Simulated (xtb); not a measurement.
# GFN2-xTB run of CH9AsNSi2 (SMILES C[As]([SiH2])[SiH2]N)

Aim: the vertical doublet–quartet gap of CH9AsNSi2 at GFN2-xTB, from 2 runs. 

Program for the calculation: xtb 6.7.1.

17 further runs of the same task are left out: 17 set aside as unsound or not needed.

## (1) The structure to begin with

The species is CH9AsNSi2 (14 atoms), meant as a doublet with charge 0. As SMILES, `C[As]([SiH2])[SiH2]N`. The shape comes from GFN2-xTB, which is rough for such elements, and wasn't checked as a minimum. This is one conformer, not always the lowest.

Bond lengths: C1–As2 1.977 Å, As2–Si3 2.333 Å, As2–Si4 2.334 Å, Si4–N5 1.733 Å, C1–H6 1.091 Å, C1–H7 1.090 Å, C1–H8 1.090 Å, Si3–H9 1.477 Å, Si3–H10 1.481 Å, Si4–H11 1.471 Å, Si4–H12 1.474 Å, N5–H13 1.007 Å, N5–H14 1.008 Å. Some angles: C1–As2–Si3 96.4°, C1–As2–Si4 95.9°, Si3–As2–Si4 95.7°, As2–Si4–N5 114.7°, As2–C1–H6 110.6°, As2–C1–H7 112.2°, As2–C1–H8 109.4°, As2–Si3–H9 111.4°, As2–Si3–H10 116.1°, As2–Si4–H11 110.7°.

## (2) Energy and gradient at GFN2-xTB

Input file in.coord:

```
$coord angs
    -1.7196500     0.4304800     1.2267700  C
     0.2400500     0.6503300     1.0901700  As
     0.2168600     2.0428600    -0.7816800  Si
     0.6200000    -1.3256500    -0.0931300  Si
     2.2150400    -1.4785000    -0.7537600  N
    -2.1818000     1.3419000     1.6097100  H
    -2.1751700     0.1909300     0.2654700  H
    -1.9466100    -0.3773400     1.9228600  H
    -0.3814400     3.3567300    -0.4689000  H
    -0.5572100     1.5567400    -1.9464600  H
     0.4745800    -2.4952800     0.7862200  H
    -0.2596200    -1.4943800    -1.2638400  H
     2.9799600    -1.5572700    -0.1032800  H
     2.4750100    -0.8415600    -1.4901500  H
$end
```

Run with:

```console
$ xtb --grad --chrg 0 -u 1 --json -- in.coord | tee in.out
```

The log of the run:

```text
* xtb version 6.7.1
[...]
          :  # basis functions                  47          :
[...]
          :  # electrons                        31          :
[...]
          :  Hamiltonian                  GFN2-xTB          :
[...]
          :  net charge                          0          :
          :  unpaired electrons                  1          :
[...]
   *** convergence criteria satisfied after 15 iterations ***
[...]
         ::                     SUMMARY                     ::
         :::::::::::::::::::::::::::::::::::::::::::::::::::::
         :: total energy             -15.440175978096 Eh    ::
         :: gradient norm              0.000760070136 Eh/a0 ::
         :: HOMO-LUMO gap              2.583445180679 eV    ::
         ::.................................................::
         :: SCC energy               -15.591871293495 Eh    ::
         :: -> isotropic ES            0.033379731967 Eh    ::
         :: -> anisotropic ES          0.002497783447 Eh    ::
         :: -> anisotropic XC          0.005689186694 Eh    ::
         :: -> dispersion             -0.011984484717 Eh    ::
         :: repulsion energy           0.151695315399 Eh    ::
         :: add. restraining           0.000000000000 Eh    ::
         :: total charge              -0.000000000000 e     ::
         :::::::::::::::::::::::::::::::::::::::::::::::::::::
[...]
        16        1.0000           -0.2819492              -7.6722 (HOMO)
        17                         -0.1870093              -5.0888 (LUMO)
[...]
     #   Z          covCN         q      C6AA      α(0)
     1   6 C        3.692    -0.128    23.148     6.885
     2  33 As       2.769    -0.125   218.168    27.078
     3  14 Si       2.756     0.321   182.711    29.683
     4  14 Si       3.581     0.460    99.388    19.165
     5   7 N        2.541    -0.437    31.463     8.330
     6   1 H        0.925     0.026     2.646     2.544
     7   1 H        0.925     0.015     2.815     2.624
     8   1 H        0.925     0.028     2.618     2.530
     9   1 H        0.914    -0.104     5.725     3.742
    10   1 H        0.913    -0.107     5.836     3.779
    11   1 H        0.916    -0.115     6.128     3.872
    12   1 H        0.915    -0.117     6.220     3.901
    13   1 H        0.861     0.141     1.464     1.895
    14   1 H        0.861     0.144     1.441     1.880
[...]
     #   Z sym  total        # sym  WBO       # sym  WBO       # sym  WBO
 ---------------------------------------------------------------------------
     1   6 C    3.976 --     2 As   1.063     7 H    0.968     6 H    0.967
                             8 H    0.967
     2  33 As   3.489 --     1 C    1.063     3 Si   1.061     4 Si   0.936
     3  14 Si   2.845 --     2 As   1.061     9 H    0.865    10 H    0.860
     4  14 Si   3.792 --     5 N    1.089     2 As   0.936    11 H    0.861
                            12 H    0.849
     5   7 N    3.144 --     4 Si   1.089    13 H    0.972    14 H    0.970
     6   1 H    0.998 --     1 C    0.967
     7   1 H    1.000 --     1 C    0.968
     8   1 H    0.999 --     1 C    0.967
     9   1 H    0.988 --     3 Si   0.865
    10   1 H    0.988 --     3 Si   0.860
    11   1 H    0.986 --     4 Si   0.861
[...]
molecular dipole:
                 x           y           z       tot (Debye)
 q only:        0.541       0.354      -0.136
   full:       -0.133       0.007       0.084       0.400
molecular quadrupole (traceless):
[...]
          | TOTAL ENERGY              -15.440175978096 Eh   |
          | GRADIENT NORM               0.000760070136 Eh/α |
          | HOMO-LUMO GAP               2.583445180679 eV   |
           -------------------------------------------------
[...]
```

Standard error:

```text
normal termination of xtb
```

Run time: 0.038 s. Hardware: 1 thread of Intel Xeon Platinum 8375C at 2.90GHz (Ice Lake), shared host.

## (3) The quartet at the same level

Input file coord:

```
$coord angs
    -1.7196500     0.4304800     1.2267700  C
     0.2400500     0.6503300     1.0901700  As
     0.2168600     2.0428600    -0.7816800  Si
     0.6200000    -1.3256500    -0.0931300  Si
     2.2150400    -1.4785000    -0.7537600  N
    -2.1818000     1.3419000     1.6097100  H
    -2.1751700     0.1909300     0.2654700  H
    -1.9466100    -0.3773400     1.9228600  H
    -0.3814400     3.3567300    -0.4689000  H
    -0.5572100     1.5567400    -1.9464600  H
     0.4745800    -2.4952800     0.7862200  H
    -0.2596200    -1.4943800    -1.2638400  H
     2.9799600    -1.5572700    -0.1032800  H
     2.4750100    -0.8415600    -1.4901500  H
$end
```

Run with:

```console
$ xtb coord --json --uhf 3 --gfn2 --grad | tee run.log
```

The log of the run:

```text
* xtb version 6.7.1
[...]
          :  # basis functions                  47          :
[...]
          :  # electrons                        31          :
[...]
          :  Hamiltonian                  GFN2-xTB          :
[...]
          :  net charge                          0          :
          :  unpaired electrons                  3          :
[...]
   *** convergence criteria satisfied after 21 iterations ***
[...]
         ::                     SUMMARY                     ::
         :::::::::::::::::::::::::::::::::::::::::::::::::::::
         :: total energy             -15.274587916286 Eh    ::
         :: gradient norm              0.058938803542 Eh/a0 ::
         :: HOMO-LUMO gap              0.350541182886 eV    ::
         ::.................................................::
         :: SCC energy               -15.426283231685 Eh    ::
         :: -> isotropic ES            0.026903684173 Eh    ::
         :: -> anisotropic ES          0.002804559625 Eh    ::
         :: -> anisotropic XC          0.003231792614 Eh    ::
         :: -> dispersion             -0.011795542583 Eh    ::
         :: repulsion energy           0.151695315399 Eh    ::
         :: add. restraining           0.000000000000 Eh    ::
         :: total charge              -0.000000000000 e     ::
         :::::::::::::::::::::::::::::::::::::::::::::::::::::
[...]
        17        0.9989           -0.1814265              -4.9369 (HOMO)
        18        0.0011           -0.1685444              -4.5863 (LUMO)
[...]
     #   Z          covCN         q      C6AA      α(0)
     1   6 C        3.692    -0.143    23.467     6.932
     2  33 As       2.769    -0.078   216.755    26.990
     3  14 Si       2.756     0.275   184.874    29.858
     4  14 Si       3.581     0.380   101.424    19.361
     5   7 N        2.541    -0.400    30.400     8.188
     6   1 H        0.925     0.023     2.683     2.561
     7   1 H        0.925     0.022     2.701     2.570
     8   1 H        0.925     0.030     2.582     2.513
     9   1 H        0.914    -0.113     6.029     3.841
    10   1 H        0.913    -0.100     5.560     3.688
    11   1 H        0.916    -0.099     5.533     3.679
    12   1 H        0.915    -0.091     5.257     3.586
    13   1 H        0.861     0.143     1.450     1.886
    14   1 H        0.861     0.149     1.406     1.858
[...]
     #   Z sym  total        # sym  WBO       # sym  WBO       # sym  WBO
 ---------------------------------------------------------------------------
     1   6 C    3.959 --     2 As   0.981     8 H    0.967     6 H    0.964
                             7 H    0.954
     2  33 As   3.385 --     3 Si   1.092     1 C    0.981     4 Si   0.771
                             5 N    0.141
     3  14 Si   3.041 --     2 As   1.092     9 H    0.853    10 H    0.833
                             4 Si   0.190
     4  14 Si   3.761 --     5 N    1.054    11 H    0.830    12 H    0.822
                             2 As   0.771     3 Si   0.190
     5   7 N    3.237 --     4 Si   1.054    13 H    0.960    14 H    0.955
                             2 As   0.141
     6   1 H    0.999 --     1 C    0.964
     7   1 H    0.999 --     1 C    0.954
     8   1 H    0.999 --     1 C    0.967
[...]
molecular dipole:
                 x           y           z       tot (Debye)
 q only:        0.661       0.118      -0.115
   full:        0.101       0.155       0.204       0.700
molecular quadrupole (traceless):
[...]
          | TOTAL ENERGY              -15.274587916286 Eh   |
          | GRADIENT NORM               0.058938803542 Eh/α |
          | HOMO-LUMO GAP               0.350541182886 eV   |
           -------------------------------------------------
[...]
```

Standard error:

```text
normal termination of xtb
```

It took 0.038 s on 1 thread of Intel Xeon Platinum 8375C at 2.90GHz (Ice Lake), shared host.

## (4) What came out

At GFN2-xTB:

```
                                        quantity          value
                           doublet: total energy   -15.44018 Eh
                          doublet: dipole moment         0.40 D
            doublet: HOMO energy (partly filled)       -7.67 eV
                            doublet: LUMO energy       -5.09 eV
                      doublet: dispersion energy  -31.47 kJ/mol
               doublet: largest force on an atom     0.021 eV/Å
         doublet: mean polarisability (D4 model)    117.9 bohr³
                           quartet: total energy   -15.27459 Eh
                          quartet: dipole moment         0.70 D
            quartet: HOMO energy (partly filled)       -4.94 eV
                            quartet: LUMO energy       -4.59 eV
                      quartet: dispersion energy  -30.97 kJ/mol
               quartet: largest force on an atom     2.200 eV/Å
         quartet: mean polarisability (D4 model)    117.5 bohr³
vertical energy of the quartet above the doublet       4.506 eV
```

**Reading.** The method runs without spin polarisation, so open shells lack the exchange term that lowers high spin: such gaps come out too high and can have the wrong sign. At this shape the quartet lies 4.51 eV (104 kcal/mol) above the doublet. Mulliken charges (doublet) run from -0.44 on N5 to +0.46 on Si4.
